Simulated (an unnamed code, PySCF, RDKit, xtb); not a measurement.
# Isomers of C2H7OY, a sample narrowed down, part 2 of 2

Which of a sample of isomers of C2H7OY is the most stable in the gas at 298.15 K, and what are its properties? The sample is small against all isomers, and the most stable one of this formula need not be in it. One structure proposed beforehand is put among the starts (marked given), to see whether the search confirms or beats it.

xtb, the unnamed code and PySCF; isolated molecules. Earlier steps stand in the parts before.

## (11) c194 at CCSD(T)/def2-SVP

Contents of input.yaml:

```yaml
crystal:
  periodic: [false, false, false]
  atoms:
    - {symbol: C, position_ang: [-0.870902, 2.002574, -1.061203]}
    - {symbol: C, position_ang: [1.160099, -1.471293, 1.485779]}
    - {symbol: O, position_ang: [-0.356751, 0.723057, -0.964791]}
    - {symbol: Y, position_ang: [0.275792, -1.146111, -0.658299]}
    - {symbol: H, position_ang: [-1.745224, 2.140594, -0.398382]}
    - {symbol: H, position_ang: [-0.121686, 2.765695, -0.777593]}
    - {symbol: H, position_ang: [-1.202620, 2.231505, -2.091460]}
    - {symbol: H, position_ang: [0.355507, -1.351041, 2.238845]}
    - {symbol: H, position_ang: [1.972313, -0.791197, 1.804763]}
    - {symbol: H, position_ang: [1.538409, -2.505526, 1.616044]}
    - {symbol: H, position_ang: [-1.004937, -2.598256, -1.193715]}
basis:
  gaussian:
    orbitals: def2-SVP
correlation:
  method: ccsd_t
  frozen_orbitals: {C: 1, O: 1, "Y": 0, H: 0}
```

On the command line:

```bash
dft run input.yaml --threads 2 --pin off --max-ram 5220MiB --events-out events.jsonl --progress --plain --runs-dir runs
```

The log of the run, shortened:

```text
Warning: RAYON_NUM_THREADS=2 ignored (pool sized by the plan → 2); use --threads N
Functional definition: HF
  name "HF"
[...]
1103 factors; integrals over basis functions are off by at most 1.2e-3 eV
[...]
mean field -5237.09175620 eV, -192.4595722119 hartree, gradient 1.4e-6 eV, S^2 0.000000; 0 other end points of the search recorded, 0 dependent functions left out
3 core orbitals not correlated: weight in the atoms' cores, before any rotation towards them, 1.000 or more for the frozen orbitals, at most 0.000 for the correlated occupied ones
reference -5237.09175620 eV, -192.4595722119 hartree; 16, 16 occupied and 89, 89 virtual orbitals, 1103 factors
second order -17.97207978 eV of doubles, -0.00000000 eV of singles
cycle   1  -18.61694255 eV  change   -6.4e-1 eV  update   1.2e-1
[...]
cycle  10  -19.25075146 eV  change   -1.2e-5 eV  update   3.9e-5
perturbative correction -0.52597058 eV, -0.0193290623 hartree
Total energy: -5256.86847824 eV, -193.1863533419 hartree
```

Run time: 15 s. Hardware: 2 threads of Arm Neoverse V1, shared host; peak memory 0.59 GiB.

## (12) The ranking

Energies in kcal/mol from c273a; G adds the thermal terms to the CCSD(T)/def2-SVP + MP2/def2-TZVPP - MP2/def2-SVP energy. The columns left of the relaxed level are at the tight-binding geometries.

```tsv
label	SMILES	spin	r2SCAN-D4/def2-SVP	PBE0-D4/def2-SVP	HF/def2-SVP	MP2/def2-SVP	CCSD(T)/def2-SVP + MP2/def2-TZVPP - MP2/def2-SVP	G	share at equilibrium	T1
c273a	[CH3][Y]([CH3])[OH] ‡	singlet	0.0	0.0	0.0	0.0	0.0	0.0	100.0 %	0.015
c194	[CH3][O][YH][CH3] ‡	singlet	32.6	15.7	11.5	18.1	19.8	19.0	< 0.1 %	0.015
c273at	[CH3][Y]([CH3])[OH] ‡	triplet	63.1	56.3	58.7	70.1	65.0	64.4	< 0.1 %	0.055
```

‡ marks the bonded skeleton alone, with all bonds drawn single: no Lewis structure was assigned that passes a check against the bond lengths.

Lowest found: c273a, `[CH3][Y]([CH3])[OH]` ‡, a singlet of point group Cs. Bond lengths: C1–Y4 2.355 Å, C2–Y4 2.355 Å, O3–Y4 2.003 Å, C1–H5 1.107 Å, C1–H6 1.108 Å, C1–H7 1.109 Å, C2–H8 1.108 Å, C2–H9 1.108 Å, C2–H10 1.107 Å, O3–H11 0.956 Å. Some angles: C1–Y4–C2 109.6°, C1–Y4–O3 114.4°, C2–Y4–O3 114.4°, Y4–C1–H5 116.0°, Y4–C1–H6 109.7°, Y4–C1–H7 112.7°, Y4–C2–H8 109.7°, Y4–C2–H9 112.7°, Y4–C2–H10 116.0°, Y4–O3–H11 171.2°.

```xyz
11

C    -0.7013    1.7117   -0.8277
C     1.4088   -0.7505    1.2483
O    -1.2058   -1.9162   -1.0458
Y     0.1538   -0.4807   -0.7265
H    -1.2716    1.9684   -1.7407
H    -1.3994    1.8791    0.0169
H     0.0873    2.4830   -0.7176
H     0.7463   -0.6393    2.1299
H     2.1917    0.0254    1.3659
H     1.9099   -1.7292    1.3746
H    -1.9196   -2.5517   -1.0774
```

‡ marks the bonded skeleton alone, with all bonds drawn single: no Lewis structure was assigned that passes a check against the bond lengths.

## (13) Density, orbitals and dipole (PBE0/def2-TZVPD)

Contents of input.yaml:

```yaml
crystal:
  periodic: [false, false, false]
  atoms:
    - {symbol: C, position_ang: [-0.701289, 1.711701, -0.827698]}
    - {symbol: C, position_ang: [1.408850, -0.750539, 1.248296]}
    - {symbol: O, position_ang: [-1.205818, -1.916245, -1.045808]}
    - {symbol: Y, position_ang: [0.153770, -0.480729, -0.726533]}
    - {symbol: H, position_ang: [-1.271639, 1.968425, -1.740659]}
    - {symbol: H, position_ang: [-1.399379, 1.879065, 0.016880]}
    - {symbol: H, position_ang: [0.087251, 2.483039, -0.717601]}
    - {symbol: H, position_ang: [0.746303, -0.639254, 2.129913]}
    - {symbol: H, position_ang: [2.191704, 0.025376, 1.365931]}
    - {symbol: H, position_ang: [1.909879, -1.729182, 1.374619]}
    - {symbol: H, position_ang: [-1.919633, -2.551657, -1.077350]}
basis:
  gaussian:
    orbitals: def2-TZVPD
hamiltonian:
  xc: pbe0
output: {forces: true, orbitals: {seedname: orbitals}}
```

On the command line:

```bash
dft run input.yaml --threads 2 --pin off --max-ram 5220MiB --events-out events.jsonl --progress --plain --runs-dir runs
```

The log of the run, shortened:

```text
Warning: RAYON_NUM_THREADS=2 ignored (pool sized by the plan → 2); use --threads N
Functional definition: PBE0
  name "PBE0"
[...]
1271 factors; their error is unknown
[...]
mean field -5275.84909220 eV, -193.8838780393 hartree, gradient 1.6e-5 eV, S^2 0.000000; 0 other end points of the search recorded, 0 dependent functions left out
[...]
reference -5275.84914065 eV, -193.8838798199 hartree; 19, 19 occupied and 198, 198 virtual orbitals, 1271 factors
Total energy: -5275.84914065 eV, -193.8838798199 hartree
Atom 0 at    -0.701289     1.711701    -0.827698 Å, force    -0.138731     0.320449    -0.008881 eV/Å
Atom 1 at     1.408850    -0.750539     1.248296 Å, force     0.173433    -0.045942     0.299758 eV/Å
Atom 2 at    -1.205818    -1.916245    -1.045808 Å, force    -0.146995    -0.147729    -0.027661 eV/Å
Atom 3 at     0.153770    -0.480729    -0.726533 Å, force    -0.000059     0.022057     0.026727 eV/Å
Atom 4 at    -1.271639     1.968425    -1.740659 Å, force     0.153168    -0.066102     0.224017 eV/Å
Atom 5 at    -1.399379     1.879065     0.016880 Å, force     0.173839    -0.046739    -0.198608 eV/Å
Atom 6 at     0.087251     2.483039    -0.717601 Å, force    -0.190908    -0.189093    -0.031776 eV/Å
Atom 7 at     0.746303    -0.639254     2.129913 Å, force     0.154137    -0.020239    -0.218106 eV/Å
Atom 8 at     2.191704     0.025376     1.365931 Å, force    -0.187384    -0.190917    -0.032346 eV/Å
Atom 9 at     1.909879    -1.729182     1.374619 Å, force    -0.119255     0.248157    -0.041284 eV/Å
Atom 10 at    -1.919633    -2.551657    -1.077350 Å, force     0.128755     0.116099     0.008160 eV/Å
Dipole moment:     0.276315    -0.276669    -0.610445 e Å
```

Wall time 6.9 s (2 threads of Arm Neoverse V1, shared host).

## (14) Frequencies after a tight-binding relaxation (GFN2-xTB)

Contents of start.xyz:

```xyz
11
c273a
C     -0.701289     1.711701    -0.827698
C      1.408850    -0.750539     1.248296
O     -1.205818    -1.916245    -1.045808
Y      0.153770    -0.480729    -0.726533
H     -1.271639     1.968425    -1.740659
H     -1.399379     1.879065     0.016880
H      0.087251     2.483039    -0.717601
H      0.746303    -0.639254     2.129913
H      2.191704     0.025376     1.365931
H      1.909879    -1.729182     1.374619
H     -1.919633    -2.551657    -1.077350
```

On the command line:

```bash
xtb start.xyz --gfn 2 --ohess tight
```

The log of the run, shortened:

```text
* xtb version 6.7.1
[...]
          :  # basis functions                  29          :
[...]
          :  # electrons                        24          :
[...]
          :  Hamiltonian                  GFN2-xTB          :
[...]
          :  net charge                          0          :
          :  unpaired electrons                  0          :
[...]
   *** convergence criteria satisfied after 71 iterations ***
[...]
   *** GEOMETRY OPTIMIZATION CONVERGED AFTER 22 ITERATIONS ***
[...]
   *** convergence criteria satisfied after 3 iterations ***
[...]
         ::                     SUMMARY                     ::
         :::::::::::::::::::::::::::::::::::::::::::::::::::::
         :: total energy             -13.091326881661 Eh    ::
         :: gradient norm              0.000140311759 Eh/a0 ::
         :: HOMO-LUMO gap              0.923317472654 eV    ::
         ::.................................................::
         :: SCC energy               -13.212879650631 Eh    ::
         :: -> isotropic ES            0.059882004737 Eh    ::
         :: -> anisotropic ES          0.001389785763 Eh    ::
         :: -> anisotropic XC          0.001208297694 Eh    ::
         :: -> dispersion             -0.004445194676 Eh    ::
         :: repulsion energy           0.121552768970 Eh    ::
         :: add. restraining           0.000000000000 Eh    ::
         :: total charge              -0.000000000011 e     ::
         :::::::::::::::::::::::::::::::::::::::::::::::::::::
[...]
        12        2.0000           -0.3451351              -9.3916 (HOMO)
        13                         -0.3112034              -8.4683 (LUMO)
[...]
molecular dipole:
                 x           y           z       tot (Debye)
 q only:        0.843       0.354      -0.440
   full:        0.914      -0.083      -1.032       3.511
molecular quadrupole (traceless):
[...]
          | TOTAL ENERGY              -13.091326881660 Eh   |
          | TOTAL ENTHALPY            -13.004332820594 Eh   |
          | TOTAL FREE ENERGY         -13.048644179371 Eh   |
          | GRADIENT NORM               0.000140300598 Eh/α |
[...]
```

## (15) Electronic excitations (TD-CAM-B3LYP/def2-SVPD)

An in-house driver calls PySCF's response routines at TD-CAM-B3LYP/def2-SVPD; it has no typed input.

The log of the run:

```text
coarse grid: 40848 points
cycle   1  E = -193.2774179159  dE = -5.086e+00  |g| = 1.316e+00  |ddm| = 6.634e+00
cycle   2  E = -193.3737171569  dE = -9.630e-02  |g| = 1.356e+00  |ddm| = 5.426e+00
cycle   3  E = -193.7614251756  dE = -3.877e-01  |g| = 3.714e-01  |ddm| = 1.762e+00
cycle   4  E = -193.7890924799  dE = -2.767e-02  |g| = 6.549e-02  |ddm| = 5.184e-01
cycle   5  E = -193.7901371368  dE = -1.045e-03  |g| = 9.471e-03  |ddm| = 9.762e-02
cycle   6  E = -193.7901666065  dE = -2.947e-05  |g| = 4.656e-03  |ddm| = 2.765e-02
cycle   7  E = -193.7901735432  dE = -6.937e-06  |g| = 1.131e-03  |ddm| = 7.457e-03
final grid: 85272 points
cycle   8  E = -193.7901186670  dE = -5.488e-07  |g| = 1.075e-03  |ddm| = 4.892e-03
cycle   9  E = -193.7901187037  dE = -3.666e-08  |g| = 1.097e-03  |ddm| = 2.555e-03
cycle  10  E = -193.7901190256  dE = -3.219e-07  |g| = 7.831e-05  |ddm| = 1.420e-03
cycle  11  E = -193.7901190315  dE = -5.952e-09  |g| = 6.087e-05  |ddm| = 2.892e-04
cycle  12  E = -193.7901190331  dE = -1.614e-09  |g| = 2.219e-05  |ddm| = 1.335e-04
cycle  13  E = -193.7901190333  dE = -1.736e-10  |g| = 3.704e-06  |ddm| = 3.932e-05
converged SCF energy = -193.7901190333

Static polarisability (au): isotropic 72.801, principal 58.335 76.507 83.561

Singlet excitations
state   eV       nm        f      main configurations
  1   3.3753    367.3   0.00738   H->L 0.92
  2   3.8629    321.0   0.02238   H-1->L 0.90
  3   4.5765    270.9   0.00963   H->L+1 0.80, H->L+5 0.12
  4   4.8246    257.0   0.00465   H->L+2 0.48, H->L+4 0.22, H->L+6 0.11
  5   5.1026    243.0   0.02139   H-1->L+1 0.71, H->L+2 0.10, H-1->L+5 0.09
  6   5.4078    229.3   0.01472   H-1->L+2 0.61, H-1->L+4 0.15, H-1->L+6 0.10
  7   5.4439    227.7   0.00275   H->L+7 0.41, H->L+6 0.23, H->L+2 0.11
  8   5.9001    210.1   0.02161   H->L+3 0.37, H->L+6 0.14, H-2->L 0.13

Triplet excitations (Tamm-Dancoff, eV): 3.1909 3.6978 4.2299
```

The roots found:

```tsv
excited state	energy (eV)	strength
1	3.375	0.0074
2	3.863	0.0224
3	4.577	0.0096
4	4.825	0.0046
5	5.103	0.0214
6	5.408	0.0147
7	5.444	0.0027
8	5.900	0.0216
```

## (16) The cation at the same geometry (PBE0/def2-TZVPD)

input.yaml, as its differences from that of step 13:

```diff
@@ -15,6 +15,5 @@
 basis:
-  gaussian:
-    orbitals: def2-TZVPD
-hamiltonian:
-  xc: pbe0
-output: {forces: true, orbitals: {seedname: orbitals}}
+  gaussian: {orbitals: def2-TZVPD}
+total_charge: 1
+magnetization: {spin_polarized: true, initial_magnetization: 1}
+hamiltonian: {xc: {name: PBE0}}
```

On the command line:

```bash
dft run input.yaml --threads 2 --pin off --max-ram 5220MiB --events-out events.jsonl --progress --plain --runs-dir runs
```

The log of the run:

```text
Warning: RAYON_NUM_THREADS=2 ignored (pool sized by the plan → 2); use --threads N
Functional definition: PBE0
  name "PBE0"
  parameter a = 0.25
  parameter kappa = 0.804
  parameter beta = 0.06672455060314922
  exchange = (1 - a)*pbe_x(kappa = kappa, mu = beta*pi^2/3) + a*exact_x
  correlation = pbe_c(beta = beta)
1271 factors; their error is unknown
mean field evaluation 1: about -5242.8871 eV, gradient 8.0e1 eV
mean field evaluation 2: about -5097.7613 eV, gradient 1.6e2 eV
mean field evaluation 4: about -5266.9876 eV, gradient 1.2e1 eV
mean field evaluation 8: about -5267.7440 eV, gradient 2.3e-1 eV
mean field evaluation 16: about -5267.7537 eV, gradient 3.0e-3 eV
mean field -5267.75365894 eV, -193.5863763542 hartree, gradient 5.3e-5 eV, S^2 0.763265; 2 other end points of the search recorded, 0 dependent functions left out
reference -5267.75370303 eV, -193.5863779745 hartree; 19, 18 occupied and 198, 199 virtual orbitals, 1271 factors
Total energy: -5267.75370303 eV, -193.5863779745 hartree
```

Run time: 12 s. Hardware: 2 threads of Arm Neoverse V1, shared host; peak memory 0.61 GiB.

Difference from the parent: 8.10 eV.

## (17) The anion at the same geometry (PBE0/def2-TZVPD)

input.yaml, as its differences from that of step 16:

```diff
@@ -6,3 +6,3 @@
     - {symbol: O, position_ang: [-1.205818, -1.916245, -1.045808]}
-    - {symbol: Y, position_ang: [0.153770, -0.480729, -0.726533]}
+    - {symbol: "Y", position_ang: [0.153770, -0.480729, -0.726533]}
     - {symbol: H, position_ang: [-1.271639, 1.968425, -1.740659]}
@@ -15,5 +15,11 @@
 basis:
-  gaussian: {orbitals: def2-TZVPD}
-total_charge: 1
-magnetization: {spin_polarized: true, initial_magnetization: 1}
-hamiltonian: {xc: {name: PBE0}}
+  gaussian:
+    orbitals: def2-TZVPD
+total_charge: -1
+magnetization:
+  spin_polarized: true
+  initial_magnetization: 1
+hamiltonian:
+  xc: {name: PBE0}
+scf:
+  lower_state_search: off
```

On the command line:

```bash
dft run input.yaml --threads 2 --pin off --max-ram 5220MiB --events-out events.jsonl --progress --plain --runs-dir runs
```

The log of the run, shortened:

```text
Warning: RAYON_NUM_THREADS=2 ignored (pool sized by the plan → 2); use --threads N
Functional definition: PBE0
  name "PBE0"
[...]
1271 factors; their error is unknown
[...]
mean field -5276.37147317 eV, -193.9030751858 hartree, gradient 8.2e-6 eV, S^2 0.750406; 0 other end points of the search recorded, 0 dependent functions left out
reference -5276.37152499 eV, -193.9030770904 hartree; 20, 19 occupied and 197, 198 virtual orbitals, 1271 factors
Total energy: -5276.37152499 eV, -193.9030770904 hartree
Checks for a lower state left out: stability, starts, cluster_reference, orbital_swaps, neighbouring_geometries, increment
```

Wall time 6.6 s (2 threads of Arm Neoverse V1, shared host); peak memory 0.55 GiB.

Parent less the species with the added electron: 0.52 eV.

## (18) The triplet at the same geometry (PBE0/def2-TZVPD)

input.yaml, as its differences from that of step 17:

```diff
@@ -17,9 +17,6 @@
     orbitals: def2-TZVPD
-total_charge: -1
 magnetization:
   spin_polarized: true
-  initial_magnetization: 1
+  initial_magnetization: 2
 hamiltonian:
   xc: {name: PBE0}
-scf:
-  lower_state_search: off
```

On the command line:

```bash
dft run input.yaml --threads 2 --pin off --max-ram 5220MiB --events-out events.jsonl --progress --plain --runs-dir runs
```

The log of the run:

```text
Warning: RAYON_NUM_THREADS=2 ignored (pool sized by the plan → 2); use --threads N
Functional definition: PBE0
  name "PBE0"
  parameter a = 0.25
  parameter kappa = 0.804
  parameter beta = 0.06672455060314922
  exchange = (1 - a)*pbe_x(kappa = kappa, mu = beta*pi^2/3) + a*exact_x
  correlation = pbe_c(beta = beta)
1271 factors; their error is unknown
mean field evaluation 1: about -5257.6587 eV, gradient 6.1e1 eV
mean field evaluation 2: about -5205.6102 eV, gradient 1.2e2 eV
mean field evaluation 4: about -5272.5116 eV, gradient 6.3e0 eV
mean field evaluation 8: about -5272.7043 eV, gradient 1.5e-1 eV
mean field evaluation 16: about -5272.7149 eV, gradient 3.3e-3 eV
mean field evaluation 32: about -5272.4806 eV, gradient 1.4e0 eV
mean field -5272.71492204 eV, -193.7686994103 hartree, gradient 2.8e-5 eV, S^2 2.010402; 6 other end points of the search recorded, 0 dependent functions left out
reference -5272.71498479 eV, -193.7687017164 hartree; 20, 18 occupied and 197, 199 virtual orbitals, 1271 factors
Total energy: -5272.71498479 eV, -193.7687017164 hartree
```

It took 16 s on 2 threads of Arm Neoverse V1, shared host; peak memory 0.61 GiB.

It lies 3.13 eV above the singlet.

## (19) Outcome

This closing draws on all 2 parts.

| quantity | value |
| --- | --- |
| lowest structure found | [CH3][Y]([CH3])[OH] ‡, singlet, Cs |
| next finalist | [CH3][O][YH][CH3] ‡, singlet, 19.0 kcal/mol higher in G |
| share at equilibrium, among the finalists | 100.0 % |
| funnel | 10 starts, 5 minima at GFN2-xTB, 7 screening runs, 3 relaxed, 3 ranked |
| harmonic wavenumbers, lowest and highest (PBE0-D4/def2-SVP) | 40 and 4015 cm⁻¹ |
| rotational constants, same geometry | 0.1281, 0.1235, 0.07103 cm⁻¹ |
| dipole moment (PBE0/def2-TZVPD) | 3.48 D |
| HOMO energy (PBE0/def2-TZVPD) | -6.22 eV |
| LUMO energy (PBE0/def2-TZVPD) | -1.67 eV |
| HOMO–LUMO gap (PBE0/def2-TZVPD) | 4.54 eV |
| lowest excitation (TD-CAM-B3LYP/def2-SVPD) | 3.38 eV (f = 0.007) |
| strongest of the states computed, same level | 3.86 eV (f = 0.022) |
| lowest triplet excitation, same level, Tamm-Dancoff | 3.19 eV |
| vertical ionisation energy | 8.10 eV |
| vertical electron affinity | 0.52 eV |
| vertical triplet less singlet | +3.13 eV |

In words: The search ends on `[CH3][Y]([CH3])[OH]` ‡. Among the finalists first place is clear (19.0 kcal/mol); structures outside the list aren't covered. r2SCAN-D4/def2-SVP, PBE0-D4/def2-SVP, HF/def2-SVP and MP2/def2-SVP already put its bonding pattern lowest among the structures in one piece. A large T1 diagnostic among the finalists warns that one reference determinant may not suffice. It concerns: the finalist [CH3][Y]([CH3])[OH] ‡ (triplet). Spin-orbit coupling, which matters for elements this heavy, is left out. The structure proposed beforehand is the winner. The search is not exhaustive (a finite list of starts, one conformer a finalist), so a lower isomer can't be ruled out. Only 1 drawn pattern was tried, so whole families of isomers are missing, and the result ranks this sample alone.

‡ marks the bonded skeleton alone, with all bonds drawn single: no Lewis structure was assigned that passes a check against the bond lengths.
